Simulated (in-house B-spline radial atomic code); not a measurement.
**Hg²⁺: excited configurations**

How much energy does it take to promote electrons of Hg²⁺ to other shells? Each configuration is solved by itself and compared with the reference.

The numbers are computed with in-house B-spline radial atomic code version 1 (scalar-relativistic (spin-free one-electron X2C) BLYP, spin-polarised, spherical fractional occupations, Fermi nucleus, basis-set limit), except any that are marked as measured or tabulated.

## 1. What is computed

| Item | Value |
| --- | --- |
| element | mercury (Z = 80) |
| charge | +2 |
| electrons | 78 |
| configuration | [Xe] 4f14 5d10 |
| Hamiltonian | scalar-relativistic (X2C) |
| nucleus | Fermi, rms radius 5.465 fm |

The outer shells:

[Xe] 4f14 5d10
```
[Xe] core
4f [↑↓][↑↓][↑↓][↑↓][↑↓][↑↓][↑↓]
5d [↑↓][↑↓][↑↓][↑↓][↑↓]
```

Where spins are not typed, each open shell is filled with up spins first.

Settings, as recorded:

```ini
Z = 80
electrons = 78.0
configuration = [Xe] 4f14 5d10
hamiltonian = x2c
method = b88,lyp
spin_polarised = True
nucleus = fermi
rms_radius = 5.4648
mass_number = 202
atomic_mass = 201.970643604
speed_of_light = 137.035999084
```

From the earlier run of the reference: total energy -19626.042635 hartree. Levels, eight at most:

| orbital | occupation | energy (eV) | <r> (bohr) |
| --- | --- | --- | --- |
| 5s down | 1 | -136.85 | 0.9026 |
| 5s up | 1 | -136.85 | 0.9026 |
| 4f down | 7 | -114.84 | 0.4829 |
| 4f up | 7 | -114.84 | 0.4829 |
| 5p down | 3 | -85.999 | 1.037 |
| 5p up | 3 | -85.999 | 1.037 |
| 5d down | 5 | -28.628 | 1.448 |
| 5d up | 5 | -28.628 | 1.448 |

## 2. Configuration 1s2 2s2 2p6 3s2 3p6 3d10 4s2 4p6 4d4,5 4f14 5s2 5p6 5d10 6d0,1

In configurations, two counts after a shell (as in p1,2) give the electrons with spin up and with spin down.

The settings differ from step 1 so:

```diff
@@ -2,3 +2,3 @@
 electrons = 78.0
-configuration = [Xe] 4f14 5d10
+configuration = 1s2 2s2 2p6 3s2 3p6 3d10 4s2 4p6 4d4,5 4f14 5s2 5p6 5d10 6d0,1
 hamiltonian = x2c
```

From the run's result record (rounded, not every field):

```text
{
  "status": "converged",
  "iterations": 10,
  "energy [hartree]": {"total": -19612.4916955, "kinetic": 22639.9957585, "nuclear": -49399.0282287, "coulomb": 7523.86599545, "xc": -377.325220733},
  "orbitals [hartree, bohr; first row names the columns]": [
    ["name", "occ", "eps", "<r>"],
    ["1s up", 1.0, -3046.7458, 0.015739],
    ["1s down", 1.0, -3046.7464, 0.015739],
    ["2s up", 1.0, -541.35268, 0.069054],
    ["2s down", 1.0, -541.38437, 0.069055],
    ["2p up", 3.0, -469.34974, 0.062623],
    ["2p down", 3.0, -469.37575, 0.062624],
    ["3s up", 1.0, -129.72658, 0.18009],
    ["3s down", 1.0, -129.74034, 0.18009],
    ["3p up", 3.0, -108.79723, 0.1812],
    ["3p down", 3.0, -108.81245, 0.18121],
    ["3d up", 5.0, -85.761028, 0.16489],
    ["3d down", 5.0, -85.78599, 0.16489],
    ["4s up", 1.0, -29.668517, 0.3984],
    ["4s down", 1.0, -29.727826, 0.39835],
    ["4p up", 3.0, -22.741834, 0.42308],
    ["4p down", 3.0, -22.799601, 0.42296],
    ["4d up", 4.0, -14.257503, 0.44657],
    ["4d down", 5.0, -14.313545, 0.4463],
    ["4f up", 7.0, -4.9740688, 0.47441],
    ["4f down", 7.0, -5.0205041, 0.47376],
    ["5s up", 1.0, -5.4936361, 0.89025],
    ["5s down", 1.0, -5.5069871, 0.8893],
    ["5p up", 3.0, -3.5728522, 1.0158],
    ["5p down", 3.0, -3.5823249, 1.0146],
    ["5d up", 5.0, -1.3646502, 1.3594],
    ["5d down", 5.0, -1.3697694, 1.3578],
    ["6d down", 1.0, -0.35549787, 4.3458]
  ],
  "sum_r [bohr^k]": {"-1": 642.0036, "1": 43.434, "2": 59.40776},
  "energy_minus_base [hartree]": 13.5509392
}
```

It took 0.16 s on 1 thread, shared host.

energy_minus_base is the energy less that of the reference run.

## 3. Configuration 1s2 2s2 2p6 3s2 3p6 3d10 4s2 4p6 4d10 4f14 5s2 5p3,2 5d10 6f1,0

The settings differ from step 2 so:

```diff
@@ -2,3 +2,3 @@
 electrons = 78.0
-configuration = 1s2 2s2 2p6 3s2 3p6 3d10 4s2 4p6 4d4,5 4f14 5s2 5p6 5d10 6d0,1
+configuration = 1s2 2s2 2p6 3s2 3p6 3d10 4s2 4p6 4d10 4f14 5s2 5p3,2 5d10 6f1,0
 hamiltonian = x2c
```

From the record:

```text
{
  "status": "converged",
  "iterations": 11,
  "energy [hartree]": {"total": -19622.8042661, "kinetic": 22649.2523119, "nuclear": -49439.5347877, "coulomb": 7545.63937757, "xc": -378.161167916},
  "orbitals [hartree, bohr; first row names the columns]": [
    ["name", "occ", "eps", "<r>"],
    ["1s up", 1.0, -3046.2214, 0.015739],
    ["1s down", 1.0, -3046.2159, 0.015739],
    ["2s up", 1.0, -540.81689, 0.069058],
    ["2s down", 1.0, -540.81381, 0.069058],
    ["2p up", 3.0, -468.80879, 0.062627],
    ["2p down", 3.0, -468.80399, 0.062627],
    ["3s up", 1.0, -129.29191, 0.18013],
    ["3s down", 1.0, -129.28838, 0.18013],
    ["3p up", 3.0, -108.36346, 0.18125],
    ["3p down", 3.0, -108.3594, 0.18125],
    ["3d up", 5.0, -85.314752, 0.16496],
    ["3d down", 5.0, -85.310707, 0.16496],
    ["4s up", 1.0, -29.37325, 0.39929],
    ["4s down", 1.0, -29.366597, 0.39928],
    ["4p up", 3.0, -22.466685, 0.42444],
    ["4p down", 3.0, -22.459814, 0.42439],
    ["4d up", 5.0, -14.001584, 0.44909],
    ["4d down", 5.0, -13.993601, 0.44894],
    ["4f up", 7.0, -4.7412074, 0.48222],
    ["4f down", 7.0, -4.7304877, 0.48161],
    ["5s up", 1.0, -5.5230514, 0.89801],
    ["5s down", 1.0, -5.4869713, 0.89815],
    ["5p up", 3.0, -3.6330859, 1.0257],
    ["5p down", 2.0, -3.5978707, 1.0272],
    ["5d up", 5.0, -1.4591239, 1.3726],
    ["5d down", 5.0, -1.4336846, 1.3816],
    ["6f up", 1.0, -0.17124564, 8.8041]
  ],
  "sum_r [bohr^k]": {"-1": 642.5081, "1": 47.72749, "2": 127.5478},
  "energy_minus_base [hartree]": 3.23836864
}
```

It took 0.19 s on 1 thread, shared host.

## 4. Configuration 1s2 2s2 2p6 3s2 3p6 3d10 4s2 4p6 4d10 4f14 5s2 5p6 5d5,4 6f1,0

The settings differ from step 3 so:

```diff
@@ -2,3 +2,3 @@
 electrons = 78.0
-configuration = 1s2 2s2 2p6 3s2 3p6 3d10 4s2 4p6 4d10 4f14 5s2 5p3,2 5d10 6f1,0
+configuration = 1s2 2s2 2p6 3s2 3p6 3d10 4s2 4p6 4d10 4f14 5s2 5p6 5d5,4 6f1,0
 hamiltonian = x2c
```

From the record:

```text
{
  "status": "converged",
  "iterations": 11,
  "energy [hartree]": {"total": -19624.960222, "kinetic": 22652.0513272, "nuclear": -49451.7968552, "coulomb": 7553.11645117, "xc": -378.331145171},
  "orbitals [hartree, bohr; first row names the columns]": [
    ["name", "occ", "eps", "<r>"],
    ["1s up", 1.0, -3046.0719, 0.015739],
    ["1s down", 1.0, -3046.0719, 0.015739],
    ["2s up", 1.0, -540.70123, 0.069058],
    ["2s down", 1.0, -540.69802, 0.069058],
    ["2p up", 3.0, -468.68976, 0.062628],
    ["2p down", 3.0, -468.68715, 0.062627],
    ["3s up", 1.0, -129.18163, 0.18013],
    ["3s down", 1.0, -129.18034, 0.18013],
    ["3p up", 3.0, -108.25273, 0.18125],
    ["3p down", 3.0, -108.25131, 0.18125],
    ["3d up", 5.0, -85.205716, 0.16496],
    ["3d down", 5.0, -85.203342, 0.16496],
    ["4s up", 1.0, -29.264095, 0.39929],
    ["4s down", 1.0, -29.260902, 0.3993],
    ["4p up", 3.0, -22.357589, 0.42446],
    ["4p down", 3.0, -22.3546, 0.42446],
    ["4d up", 5.0, -13.89335, 0.44916],
    ["4d down", 5.0, -13.889925, 0.44912],
    ["4f up", 7.0, -4.6349969, 0.4828],
    ["4f down", 7.0, -4.6303869, 0.48246],
    ["5s up", 1.0, -5.4411287, 0.90107],
    ["5s down", 1.0, -5.4212785, 0.90014],
    ["5p up", 3.0, -3.5650276, 1.0316],
    ["5p down", 3.0, -3.5410233, 1.0306],
    ["5d up", 5.0, -1.4198534, 1.3924],
    ["5d down", 4.0, -1.3934197, 1.3952],
    ["6f up", 1.0, -0.171002, 8.8265]
  ],
  "sum_r [bohr^k]": {"-1": 642.6608, "1": 47.59358, "2": 127.546},
  "energy_minus_base [hartree]": 1.0824128
}
```

Run time: 0.18 s. Hardware: 1 thread, shared host.

## 5. 1s2 2s2 2p6 3s2 3p6 3d10 4s2 4p6 4d10 4f14 5s2 5p3,2 5d10 5f1,0

The settings differ from step 4 so:

```diff
@@ -2,3 +2,3 @@
 electrons = 78.0
-configuration = 1s2 2s2 2p6 3s2 3p6 3d10 4s2 4p6 4d10 4f14 5s2 5p6 5d5,4 6f1,0
+configuration = 1s2 2s2 2p6 3s2 3p6 3d10 4s2 4p6 4d10 4f14 5s2 5p3,2 5d10 5f1,0
 hamiltonian = x2c
```

From the record:

```text
{
  "status": "converged",
  "iterations": 10,
  "energy [hartree]": {"total": -19622.9000854, "kinetic": 22649.3510172, "nuclear": -49445.5039569, "coulomb": 7551.44145721, "xc": -378.188602912},
  "orbitals [hartree, bohr; first row names the columns]": [
    ["name", "occ", "eps", "<r>"],
    ["1s up", 1.0, -3046.1468, 0.015739],
    ["1s down", 1.0, -3046.1413, 0.015739],
    ["2s up", 1.0, -540.74231, 0.069058],
    ["2s down", 1.0, -540.73923, 0.069058],
    ["2p up", 3.0, -468.73421, 0.062627],
    ["2p down", 3.0, -468.72942, 0.062627],
    ["3s up", 1.0, -129.21723, 0.18013],
    ["3s down", 1.0, -129.2137, 0.18013],
    ["3p up", 3.0, -108.28878, 0.18125],
    ["3p down", 3.0, -108.28472, 0.18125],
    ["3d up", 5.0, -85.240085, 0.16496],
    ["3d down", 5.0, -85.236041, 0.16496],
    ["4s up", 1.0, -29.298488, 0.39929],
    ["4s down", 1.0, -29.291835, 0.39928],
    ["4p up", 3.0, -22.391916, 0.42444],
    ["4p down", 3.0, -22.385044, 0.42439],
    ["4d up", 5.0, -13.926807, 0.44909],
    ["4d down", 5.0, -13.918824, 0.44894],
    ["4f up", 7.0, -4.6664025, 0.48221],
    ["4f down", 7.0, -4.6556833, 0.4816],
    ["5s up", 1.0, -5.447949, 0.89798],
    ["5s down", 1.0, -5.4118641, 0.89812],
    ["5p up", 3.0, -3.5578496, 1.0256],
    ["5p down", 2.0, -3.5226053, 1.0272],
    ["5d up", 5.0, -1.3839683, 1.3737],
    ["5d down", 5.0, -1.3584093, 1.3827],
    ["5f up", 1.0, -0.23546798, 5.0973]
  ],
  "sum_r [bohr^k]": {"-1": 642.5827, "1": 44.03134, "2": 68.09967},
  "energy_minus_base [hartree]": 3.14254936
}
```

Wall time 0.16 s (1 thread, shared host).

## 6. All configurations in order

| net move | configuration | 2|M_S|+1 | energy above the reference (eV) | largest <r> (bohr) |
| --- | --- | --- | --- | --- |
| 5d → 6f, spins typed | 1s2 2s2 2p6 3s2 3p6 3d10 4s2 4p6 4d10 4f14 5s2 5p6 5d5,4 6f1,0 | 3 | 29.454 | 8.83 |
| 5p → 5f, spins typed | 1s2 2s2 2p6 3s2 3p6 3d10 4s2 4p6 4d10 4f14 5s2 5p3,2 5d10 5f1,0 | 3 | 85.513 | 5.10 |
| 5p → 6f, spins typed | 1s2 2s2 2p6 3s2 3p6 3d10 4s2 4p6 4d10 4f14 5s2 5p3,2 5d10 6f1,0 | 3 | 88.120 | 8.80 |
| 4d → 6d, spins typed | 1s2 2s2 2p6 3s2 3p6 3d10 4s2 4p6 4d4,5 4f14 5s2 5p6 5d10 6d0,1 | 3 | 368.74 | 4.35 |

**Reading.** The energies run from 29.454 eV (5d → 6f, spins typed) to 368.74 eV (4d → 6d, spins typed). 3 of them lie more than 60 % above minus the reference's highest level (28.628 eV), in the range where a state can decay by emitting an electron. The reference has 2|M_S|+1 = 1; 4 of the configurations differ from it in spin. These are spherical averages at the typed spins, not spectroscopic levels.
